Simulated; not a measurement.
# Mg2B3: a trial structure relaxed

The task: take a trial cell of Mg2B3 to zero force and stress.

Program: an electronic-structure code. Level of theory: DFT PBE, scalar-relativistic, plane waves, PAW. These are calculated values, not measurements.

### Step 1. The structure to begin with

It takes space group P6/mmm (No. 191, hexagonal). Conventional cell: a = 3.882 Å, b = 3.882 Å, c = 5.401 Å, α = 90.00°, β = 90.00°, γ = 120.00°. Mg (site symmetry -6m2) has 3 Mg at 2.24 Å as nearest neighbours. Around B (site symmetry -6m2) lie 6 B at 2.24 Å. B (site symmetry 6/mmm) has 6 B at 2.24 Å as nearest neighbours.

Coordinates:

```cif
data_structure
_symmetry_space_group_name_H-M 'P6/mmm'
_symmetry_Int_Tables_number 191
_cell_length_a 3.8817
_cell_length_b 3.8817
_cell_length_c 5.4008
_cell_angle_alpha 90.000
_cell_angle_beta 90.000
_cell_angle_gamma 120.000
_cell_volume 70.47
loop_
_atom_site_label
_atom_site_type_symbol
_atom_site_symmetry_multiplicity
_atom_site_Wyckoff_symbol
_atom_site_fract_x
_atom_site_fract_y
_atom_site_fract_z
_atom_site_occupancy
Mg1 Mg 2 c 0.33333 0.66667 0.00000 1
B1 B 2 d 0.33333 0.66667 0.50000 1
B2 B 1 b 0.00000 0.00000 0.50000 1
```

Recipe of the guess: random cell by space group and Wyckoff sites (P6/mmm, No. 191). Lengths come from tabulated atomic sizes and are only a guess.

### Step 2. A first look at the guess

Input file input.yaml:

```yaml
crystal:
  lattice:
    - [3.88172788, 0.0, 0.0]
    - [-1.94086394, 3.36167496, 0.0]
    - [0.0, 0.0, 5.40075048]
  atoms:
    - { symbol: Mg, position: [0.33333333, 0.66666667, 0.0] }
    - { symbol: Mg, position: [0.66666667, 0.33333333, 0.0] }
    - { symbol: B, position: [0.33333333, 0.66666667, 0.5] }
    - { symbol: B, position: [0.66666667, 0.33333333, 0.5] }
    - { symbol: B, position: [0.0, 0.0, 0.5] }
basis:
  ecutwfc: 420
kpoints:
  mp_grid: { grid: [6, 6, 4] }
hamiltonian:
  xc: pbe
scf:
  occupations: { method: gaussian, width: 0.1 }
  lower_state_search: "off"
output:
  forces: true
  stress: true
  eigenvalues: true
```

Launch:

```console
dft run input.yaml --threads 1 --pin off --max-ram 2560MiB --backend cpu --events-out ev --progress --plain --runs-dir out
```

Log (excerpt; [...] marks lines left out):

```text
[...]
SCF converged after 6 iterations
Free energy (F): -4305.068045 eV
[...]
E sigma→0 (E₀):  -4305.062555 eV
Entropy (-TS):   -0.010981 eV (-2.196 meV/atom)
Fermi energy:    6.663402 eV
[...]
--- Forces (eV/Å), atoms counted from 1 ---
  atom   1  Mg     0.00000000     0.00000000    -0.00000000
  atom   2  Mg    -0.00000000    -0.00000000     0.00000000
  atom   3  B      0.00000000    -0.00000000     0.00000000
  atom   4  B     -0.00000000     0.00000000    -0.00000000
  atom   5  B      0.00000000    -0.00000000     0.00000000
[...]
--- Stress (GPa, compression-positive) ---
        0.064401       0.000000      -0.000000
        0.000000       0.064401      -0.000000
       -0.000000      -0.000000      -8.312105
  P = ⅓ Tr σ = -2.7278 GPa (-27.278 kbar)
--- Band table (eV; the first three rows and the last of 21) ---
  k-point 0: bands = ["-69.9582", "-69.8343", "-36.8849", "-36.8849", "-36.5901", "-36.5443", "-36.5443", "-36.4960", "-4.9097", "1.7662", "1.8733", "5.1832", "5.1832", "5.2150", "5.2150", "6.9222", "7.1746", "10.0602", "10.6028", "11.8215"]
[...]
```

Run time: 1.2 s. Hardware: 1 thread of Arm Neoverse V2, shared host; peak memory 0.3 GiB.

The probe gives pressure -2.7 GPa, largest force 0.00 eV/Å, gap on this mesh none (metal). A guess like this is first relaxed loosely on the coarse mesh.

### Step 3. A loose first relaxation

input.yaml, as its differences from that of step 2:

```diff
@@ -24 +24,6 @@
   eigenvalues: true
+relax:
+  adjacent_minimum: "off"
+  f_tol: 0.04
+  max_steps: 70
+  cell: { stress_tol: 0.4 }
```

Launch:

```console
dft run input.yaml --threads 1 --pin off --max-ram 2560MiB --backend cpu --events-out ev --progress --plain --runs-dir out
```

Log:

```text
Warning: RAYON_NUM_THREADS=1 ignored (pool sized by the plan → 1); use --threads N
Engine: dft, aarch64-unknown-linux-gnu
Pseudopotentials: kind: paw
Pseudopotential: Mg, paw, valence charge 10, recommended cutoff 420 eV (normal), Mg.paw
Pseudopotential: B, paw, valence charge 3, recommended cutoff 420 eV (normal), B.paw
Functional definition: PBE
  parameter kappa = 0.804
  parameter beta = 0.06672455060314922
  exchange = pbe_x(kappa = kappa, mu = beta*pi^2/3)
  correlation = pbe_c(beta = beta)
Crystal: 5 atoms, lattice volume = 70.475 Å³
Basis set: ecut = 420 eV, 1399 PW (Γ), exchange–correlation on 54×54×80 points (8 copies of the dense FFT grid, shifted against one another)
Bands: 20, of which v1, the nominal top of the filled ones, is band 15 counted from 1 (14 counted from 0)
Symmetry: 24 space group operations
Space group: P6/mmm (ITA 191), of the structure as read, at distance tolerance 4.1e-5 Å
k-points: 21 of 144
Non-local potential: Mg, projectors of the file, l = 0: 3, l = 1: 2, l = 2: 1
Non-local potential: B, projectors of the file, l = 0: 2, l = 1: 2, l = 2: 1
PAW form: soft (Blöchl's): semilocal exchange-correlation on the pseudo side does not see the compensation charge
PAW one-centre angular grid: Mg, 110 points (default); XC on 64 Gauss nodes
PAW one-centre angular grid: B, 110 points (default); XC on 64 Gauss nodes
Initial density: superposition of atomic densities (neutral atoms: chi_scale 0, normalization atom), corrected by the library's trained network
Initial wavefunctions: pseudopotential atomic-orbital guess
Functional: x = pbe(κ = 0.804, μ = 0.2195149727645171), c = pbe(β = 0.06672455060314922)
SCF iter   1: F=—  HF=-4305.070561 eV  |F-HF|=—  |Δ(HF+E_count)|=         —  Δρ=3.32e-3  dr2=1.29e-2  ethr=1.77e-3  ⟨swp⟩=5.4  Hψ=1954  notcnv=0
preconditioner: auto → Resta (q_TF=auto, 2.353 Å⁻¹)  ε∞=6.2  [insulator: Δε(μ)=0.217 eV  Ē_g=6.977 eV  σ=0.100 eV  W_gap=0.72  n_scr=22 (ndim 8)  ℏωp=15.9 eV  f_vac=0.000  D(μ)=2.29/eV (n_scr^D=22)  ε∞_Penn≈6.2]
SCF iter   2: F=—  HF=-4305.068218 eV  |F-HF|=—  |Δ(HF+E_count)|=   2.34e-3  Δρ=1.77e-3  dr2=2.53e-3  ethr=4.44e-5  ⟨swp⟩=1.1  Hψ=590  notcnv=0
SCF iter   3: F=—  HF=-4305.068061 eV  |F-HF|=—  |Δ(HF+E_count)|=   1.57e-4  Δρ=4.38e-4  dr2=1.25e-4  ethr=8.73e-6  ⟨swp⟩=2.5  Hψ=561  notcnv=0
SCF iter   4: F=—  HF=-4305.068045 eV  |F-HF|=—  |Δ(HF+E_count)|=   1.55e-5  Δρ=1.03e-4  dr2=8.75e-6  ethr=4.30e-7  ⟨swp⟩=2.6  Hψ=710  notcnv=0
SCF iter   5: F=—  HF=-4305.068045 eV  |F-HF|=—  |Δ(HF+E_count)|=   6.51e-7  Δρ=2.59e-5  dr2=4.78e-7  ethr=3.02e-8  ⟨swp⟩=2.0  Hψ=682  notcnv=0
SCF iter   6: F=-4305.068045 eV  HF=-4305.068045 eV  |F-HF|=4.61e-8  |Δ(HF+E_count)|=   1.04e-7  Δρ=8.27e-6  dr2=5.44e-8  ethr=3.45e-10  ⟨swp⟩=6.5  Hψ=1813  notcnv=0
SCF 1 converged in 6 iterations: F = -4305.068045 eV  dr2 = 5.44e-8
relax step   1: F+E_penalty+E_count = -4305.06804490 eV  Δ(F+E_penalty+E_count) = +0.000e0 eV  max|allowed force component| = 7.772e-17 eV/Å  Δτ_max = 0.0000 Å  P = -2.728 GPa  Ω = 70.475 Å³  (6 SCF iters, dr2 threshold 1.00e-7 eV, accepted)
Crystal: 5 atoms, lattice volume = 67.055 Å³
Basis set: ecut = 420 eV, 1325 PW (Γ), exchange–correlation on 54×54×80 points (8 copies of the dense FFT grid, shifted against one another)
Initial density: handed on by an earlier stage of this run
Initial wavefunctions: those handed on with the density
iter 1 solved again at ethr=3.69e-4 eV; its pass at ethr=3.10e-3 eV (dr2=1.07e-1 eV) is discarded
SCF iter   1: F=—  HF=-4305.269206 eV  |F-HF|=—  |Δ(HF+E_count)|=         —  Δρ=7.02e-3  dr2=1.08e-1  ethr=3.69e-4  ⟨swp⟩=1.0  Hψ=2436  notcnv=0
preconditioner: auto → Kerker (q_TF=auto, 2.373 Å⁻¹)  [metal: Δε(μ)=0.098 eV  Ē_g=7.138 eV  σ=0.100 eV  W_gap=0.44  n_scr=20 (ndim 8)  ℏωp=16.3 eV  f_vac=0.000  D(μ)=3.16/eV (n_scr^D=22)]
SCF iter   2: F=—  HF=-4305.255100 eV  |F-HF|=—  |Δ(HF+E_count)|=   1.41e-2  Δρ=3.09e-3  dr2=1.74e-2  ethr=3.69e-4  ⟨swp⟩=1.1  Hψ=423  notcnv=0
preconditioner: auto → Resta (q_TF=auto, 2.373 Å⁻¹)  ε∞=6.3  [insulator: Δε(μ)=0.102 eV  Ē_g=7.107 eV  σ=0.100 eV  W_gap=0.53  n_scr=20 (ndim 8)  ℏωp=16.3 eV  f_vac=0.000  D(μ)=2.72/eV (n_scr^D=22)  ε∞_Penn≈6.3]
SCF iter   3: F=—  HF=-4305.251923 eV  |F-HF|=—  |Δ(HF+E_count)|=   3.18e-3  Δρ=8.54e-4  dr2=1.06e-3  ethr=5.99e-5  ⟨swp⟩=1.0  Hψ=421  notcnv=0
SCF iter   4: F=—  HF=-4305.251707 eV  |F-HF|=—  |Δ(HF+E_count)|=   2.16e-4  Δρ=1.97e-4  dr2=2.61e-5  ethr=3.65e-6  ⟨swp⟩=1.8  Hψ=472  notcnv=0
SCF iter   5: F=—  HF=-4305.251733 eV  |F-HF|=—  |Δ(HF+E_count)|=   2.62e-5  Δρ=6.26e-5  dr2=3.83e-6  ethr=8.99e-8  ⟨swp⟩=2.0  Hψ=627  notcnv=0
SCF iter   6: F=-4305.251733 eV  HF=-4305.251733 eV  |F-HF|=2.35e-8  |Δ(HF+E_count)|=   2.53e-7  Δρ=7.94e-6  dr2=5.84e-8  ethr=1.72e-9  ⟨swp⟩=4.0  Hψ=1778  notcnv=0
SCF 2 converged in 6 iterations: F = -4305.251733 eV  dr2 = 5.84e-8
relax step   2: F+E_penalty+E_count = -4305.25173274 eV  Δ(F+E_penalty+E_count) = -1.837e-1 eV  max|allowed force component| = 1.323e-16 eV/Å  Δτ_max = 0.0000 Å  P = -0.929 GPa  Ω = 67.055 Å³  energy of the carried Pulay correction = +1.815e-3 eV  (6 SCF iters, dr2 threshold 5.00e-7 eV, accepted)
Crystal: 5 atoms, lattice volume = 64.385 Å³
Basis set: ecut = 420 eV, 1277 PW (Γ), exchange–correlation on 54×54×80 points (8 copies of the dense FFT grid, shifted against one another)
iter 1 solved again at ethr=5.84e-4 eV; its pass at ethr=3.10e-3 eV (dr2=1.69e-1 eV) is discarded
SCF iter   1: F=—  HF=-4305.477141 eV  |F-HF|=—  |Δ(HF+E_count)|=         —  Δρ=9.76e-3  dr2=1.70e-1  ethr=5.84e-4  ⟨swp⟩=1.0  Hψ=2436  notcnv=0
preconditioner: auto → Kerker (q_TF=auto, 2.389 Å⁻¹)  [metal: Δε(μ)=0.018 eV  Ē_g=7.236 eV  σ=0.100 eV  W_gap=0.10  n_scr=20 (ndim 8)  ℏωp=16.7 eV  f_vac=0.000  D(μ)=3.15/eV (n_scr^D=22)]
SCF iter   2: F=—  HF=-4305.450723 eV  |F-HF|=—  |Δ(HF+E_count)|=   2.64e-2  Δρ=5.01e-3  dr2=4.28e-2  ethr=5.84e-4  ⟨swp⟩=1.9  Hψ=461  notcnv=0
SCF iter   3: F=—  HF=-4305.441570 eV  |F-HF|=—  |Δ(HF+E_count)|=   9.15e-3  Δρ=1.05e-3  dr2=1.13e-3  ethr=1.47e-4  ⟨swp⟩=1.2  Hψ=426  notcnv=0
SCF iter   4: F=—  HF=-4305.441284 eV  |F-HF|=—  |Δ(HF+E_count)|=   2.86e-4  Δρ=3.30e-4  dr2=8.95e-5  ethr=3.90e-6  ⟨swp⟩=1.8  Hψ=498  notcnv=0
SCF iter   5: F=—  HF=-4305.441308 eV  |F-HF|=—  |Δ(HF+E_count)|=   2.40e-5  Δρ=7.18e-5  dr2=4.16e-6  ethr=3.08e-7  ⟨swp⟩=2.5  Hψ=544  notcnv=0
SCF iter   6: F=-4305.441308 eV  HF=-4305.441308 eV  |F-HF|=7.94e-8  |Δ(HF+E_count)|=   1.77e-7  Δρ=1.55e-5  dr2=2.12e-7  ethr=1.72e-9  ⟨swp⟩=5.6  Hψ=1949  notcnv=0
SCF 3 converged in 6 iterations: F = -4305.441308 eV  dr2 = 2.12e-7
relax step   3: F+E_penalty+E_count = -4305.44130804 eV  Δ(F+E_penalty+E_count) = -1.896e-1 eV  max|allowed force component| = 2.157e-17 eV/Å  Δτ_max = 0.0000 Å  P = +1.070 GPa  Ω = 64.385 Å³  energy of the carried Pulay correction = +3.239e-3 eV  (6 SCF iters, dr2 threshold 5.00e-7 eV, accepted)
[... 11 lines left out ...]
relax step   4: F+E_penalty+E_count = -4305.59214458 eV  Δ(F+E_penalty+E_count) = -1.508e-1 eV  max|allowed force component| = 5.412e-17 eV/Å  Δτ_max = 0.0000 Å  P = +3.467 GPa  Ω = 63.475 Å³  energy of the carried Pulay correction = +3.521e-3 eV  (6 SCF iters, dr2 threshold 5.00e-7 eV, accepted)
[... 11 lines left out ...]
relax step   5: F+E_penalty+E_count = -4305.71657980 eV  Δ(F+E_penalty+E_count) = -1.244e-1 eV  max|allowed force component| = 5.551e-17 eV/Å  Δτ_max = 0.0000 Å  P = +1.939 GPa  Ω = 67.127 Å³  energy of the carried Pulay correction = +8.748e-4 eV  (6 SCF iters, dr2 threshold 5.00e-7 eV, accepted)
[... 12 lines left out ...]
relax step   6: F+E_penalty+E_count = -4305.70999554 eV  Δ(F+E_penalty+E_count) = +6.584e-3 eV  max|allowed force component| = 9.992e-17 eV/Å  Δτ_max = 0.0000 Å  P = -1.578 GPa  Ω = 70.163 Å³  energy of the carried Pulay correction = -8.224e-4 eV  (6 SCF iters, dr2 threshold 5.00e-7 eV, rejected (line search))
[... 12 lines left out ...]
relax step   7: F+E_penalty+E_count = -4305.73543681 eV  Δ(F+E_penalty+E_count) = -1.886e-2 eV  max|allowed force component| = 1.156e-17 eV/Å  Δτ_max = 0.0000 Å  P = -0.064 GPa  Ω = 68.665 Å³  energy of the carried Pulay correction = +3.684e-7 eV  (7 SCF iters, accepted)
[... 8 lines left out ...]
relax step   8: F+E_penalty+E_count = -4305.73574701 eV  Δ(F+E_penalty+E_count) = -3.102e-4 eV  max|allowed force component| = 7.910e-17 eV/Å  Δτ_max = 0.0000 Å  P = -0.081 GPa  Ω = 68.778 Å³  energy of the carried Pulay correction = -8.144e-5 eV  (4 SCF iters, dr2 threshold 5.00e-7 eV, accepted)
Basis set: ecut = 420 eV, 1317 PW (Γ), exchange–correlation on 60×60×64 points (8 copies of the dense FFT grid, shifted against one another)
Initial wavefunctions: pseudopotential atomic-orbital guess (no wavefunctions were taken with the density)
iter 1 solved again at ethr=1.83e-7 eV; its pass at ethr=3.10e-3 eV (dr2=5.30e-5 eV) is discarded
SCF iter   1: F=—  HF=-4305.741337 eV  |F-HF|=—  |Δ(HF+E_count)|=         —  Δρ=2.37e-4  dr2=3.49e-6  ethr=1.83e-7  ⟨swp⟩=2.9  Hψ=2944  notcnv=0
preconditioner: auto → Resta (q_TF=auto, 2.363 Å⁻¹)  ε∞=6.8  [insulator: Δε(μ)=0.380 eV  Ē_g=6.727 eV  σ=0.100 eV  W_gap=0.60  n_scr=20 (ndim 8)  ℏωp=16.1 eV  f_vac=0.000  D(μ)=1.19/eV (n_scr^D=8)  ε∞_Penn≈6.8]
SCF iter   2: F=—  HF=-4305.741356 eV  |F-HF|=—  |Δ(HF+E_count)|=   1.85e-5  Δρ=1.26e-4  dr2=1.00e-6  ethr=1.20e-8  ⟨swp⟩=2.2  Hψ=583  notcnv=0
SCF iter   3: F=—  HF=-4305.741369 eV  |F-HF|=—  |Δ(HF+E_count)|=   1.36e-5  Δρ=7.24e-6  dr2=8.79e-9  ethr=3.46e-9  ⟨swp⟩=2.0  Hψ=558  notcnv=0
SCF iter   4: F=-4305.741369 eV  HF=-4305.741369 eV  |F-HF|=8.91e-10  |Δ(HF+E_count)|=   1.51e-8  Δρ=1.86e-6  dr2=1.01e-9  ethr=1.10e-11  ⟨swp⟩=4.5  Hψ=1568  notcnv=0
SCF 9 converged in 4 iterations: F = -4305.741369 eV  dr2 = 1.01e-9
relax step   9: F+E_penalty+E_count = -4305.74136944 eV  Δ(F+E_penalty+E_count) = -5.622e-3 eV  max|allowed force component| = 6.754e-17 eV/Å  Δτ_max = 0.0000 Å  P = -0.031 GPa  Ω = 68.778 Å³  stress off target by 2.05e-1 GPa  SCF on the basis re-selected at this cell (its energy is not comparable with the rows above)  (4 SCF iters)
basis re-selected at this cell: Δ(F+E_penalty+E_count) = -5.622e-3 eV, ΔP = +0.050 GPa vs the last step (what re-selecting the basis moved, of the pressure what is left beyond the Pulay correction that the steps carried, after the strain that the cell walked since its last selection, with what the two solves' SCF thresholds leave and, on support functions, any second-order correction that the steps lacked; it is no measure of the basis error at this ecutwfc). The dense FFT grid was sized anew with the basis: this SCF ran on 30×30×32 points, the steps before it on 27×27×40, so part of this shift can come from that change (see relax.cell in the input reference). This SCF's stress stands 2.05e-1 GPa from its target on what of the cell is left free (relax.cell.stress_tol is 4.00e-1 GPa) and its largest allowed force component is 6.75e-17 eV/Å (relax.f_tol is 4.00e-2 eV/Å): within both
SCF converged after 4 iterations
Free energy (F): -4305.741369 eV
Harris-Foulkes:  -4305.741369 eV  (|F-HF|=8.91e-10)
Internal energy: -4305.735433 eV  (E = F + TS)
E sigma→0 (E₀):  -4305.738401 eV
Entropy (-TS):   -0.005936 eV (-1.187 meV/atom)
Fermi energy:    6.758370 eV
--- Per-component energies (eV) ---
  E_band       = -679.456062
  E_kinetic    = 265.889917
  E_local      = -3470.760507  (includes V_loc(G=0)·N_el)
  E_nonlocal   = 233.973601
  E_hartree    = 1264.705557
  E_xc         = -145.778243
  E_vxc        = -178.105989  (∫ρ·V_xc dr)
  E_paw        = -818.089638  (= ΣΔE_a)
  E_vpaw       = -59.864451  (= ΣTr[D̂ρ^β])
  E_aug_tail   = -0.000007  (compensation charges beyond the density's cutoff)
  E_ewald      = -1635.676112
  E_smearing   = -0.005936  (= −TS)
  E_closure    = 0.000000  (closes the sum)
  Σ components = -4305.741369   (vs F -4305.741369, Δ=0.00e0)
--- Forces (eV/Å), atoms counted from 1 ---
  atom   1  Mg     0.00000000     0.00000000     0.00000000
  atom   2  Mg     0.00000000    -0.00000000    -0.00000000
  atom   3  B      0.00000000    -0.00000000    -0.00000000
  atom   4  B      0.00000000     0.00000000     0.00000000
  atom   5  B      0.00000000    -0.00000000     0.00000000
  max |Σ_I F_I| component: 3.12e-17 eV/Å
--- Stress (GPa, compression-positive) ---
        0.055383       0.000000      -0.000000
        0.000000       0.055383       0.000000
        0.000000       0.000000      -0.204697
  P = ⅓ Tr σ = -0.0313 GPa (-0.313 kbar)
--- Band table (eV; the first three rows and the last of 21) ---
  k-point 0: bands = ["-69.4283", "-69.3744", "-36.3132", "-36.3132", "-36.1321", "-36.1321", "-36.0610", "-36.0138", "-4.1486", "2.7363", "4.3849", "5.0781", "5.1745", "5.1745", "5.4413", "5.4413", "5.6936", "8.7975", "9.9473", "12.3275"]
  k-point 1: bands = ["-69.4283", "-69.3744", "-36.3132", "-36.3132", "-36.1321", "-36.1321", "-36.0611", "-36.0137", "-3.9009", "0.9194", "5.2298", "5.3139", "5.3139", "5.5573", "5.5573", "5.7714", "6.9495", "8.4505", "9.6015", "10.9983"]
  k-point 2: bands = ["-69.4283", "-69.3744", "-36.3132", "-36.3132", "-36.1321", "-36.1321", "-36.0611", "-36.0137", "-3.5772", "-0.1454", "5.4109", "5.4747", "5.4747", "5.6854", "5.6854", "5.9217", "8.0886", "8.8464", "9.8753", "10.1706"]
  k-point 20: bands = ["-69.4014", "-69.4014", "-36.3366", "-36.2234", "-36.2234", "-36.1094", "-36.0373", "-36.0373", "-0.5845", "-0.5845", "-0.1998", "3.1171", "3.1171", "4.1753", "8.3594", "8.3594", "8.5542", "10.9218", "10.9218", "11.3857"]
--- Relaxed structure (8 steps of the walk, 7 accepted, 1 SCFs on fresh bases) ---
  F+E_penalty+E_count = -4305.74136944 eV   max|allowed force component| = 6.754e-17 eV/Å   (the final SCF, on the basis selected at the relaxed cell)
  cell:  # Å, volume = 68.7779 Å³
    - [4.189887266521624, -6.787114890774946e-33, 5.959347229613658e-18]
    - [-2.094943633260812, 3.628548811800667, -2.9796736148068255e-18]
    - [8.291397125254378e-18, 5.8757017666705536e-33, 4.523906598478675]
  atoms:
    - { symbol: Mg, position: [0.33333333333333337, 0.6666666666666667, -6.294466290570185e-37] }
    - { symbol: Mg, position: [0.6666666666666666, 0.33333333333333337, 1.925929944387236e-34] }
    - { symbol: B, position: [0.33333333333333337, 0.6666666666666667, 0.5000000000000001] }
    - { symbol: B, position: [0.6666666666666666, 0.33333333333333337, 0.5000000000000001] }
    - { symbol: B, position: [2.1185229388259594e-33, -4.487778093519033e-35, 0.5000000000000001] }
```

It took 12 s on 1 thread of Arm Neoverse V2, shared host; peak memory 0.32 GiB.

Relaxation path:

| step | E - E(step 1) (eV/cell) | largest force component (eV/Å) | pressure (GPa) | volume (Å³) |
| --- | --- | --- | --- | --- |
| 1 | 0.0000 | 0.0000 | -2.73 | 70.47 |
| 2 | -0.1837 | 0.0000 | -0.93 | 67.06 |
| 3 | -0.3733 | 0.0000 | 1.07 | 64.38 |
| 4 | -0.5241 | 0.0000 | 3.47 | 63.48 |
| 5 | -0.6485 | 0.0000 | 1.94 | 67.13 |
| 6 | -0.6420 | 0.0000 | -1.58 | 70.16 |
| 7 | -0.6674 | 0.0000 | -0.06 | 68.66 |
| 8 | -0.6677 | 0.0000 | -0.08 | 68.78 |
| 9 | -0.6733 | 0.0000 | -0.03 | 68.78 |

Step 1 is the start. Step 9 repeats the geometry before it on a plane-wave basis chosen anew for that cell, so its energy need not be comparable with the rows above. Step 6 was tried and not accepted.

|  | before | after | change |
| --- | --- | --- | --- |
| a (Å) | 3.882 | 4.190 | +7.9 % |
| b (Å) | 3.882 | 4.190 | +7.9 % |
| c (Å) | 5.401 | 4.524 | -16.2 % |
| volume (Å³/atom) | 14.09 | 13.76 | -2.4 % |
| shortest distance (Å) | 2.241 | 2.262 | +0.9 % |
| space group (0.01 Å) | P6/mmm | P6/mmm | same |

The run keeps the 24 symmetry operations of the start, so it could not have lowered the symmetry.

(Continued in part 2 of 2.)
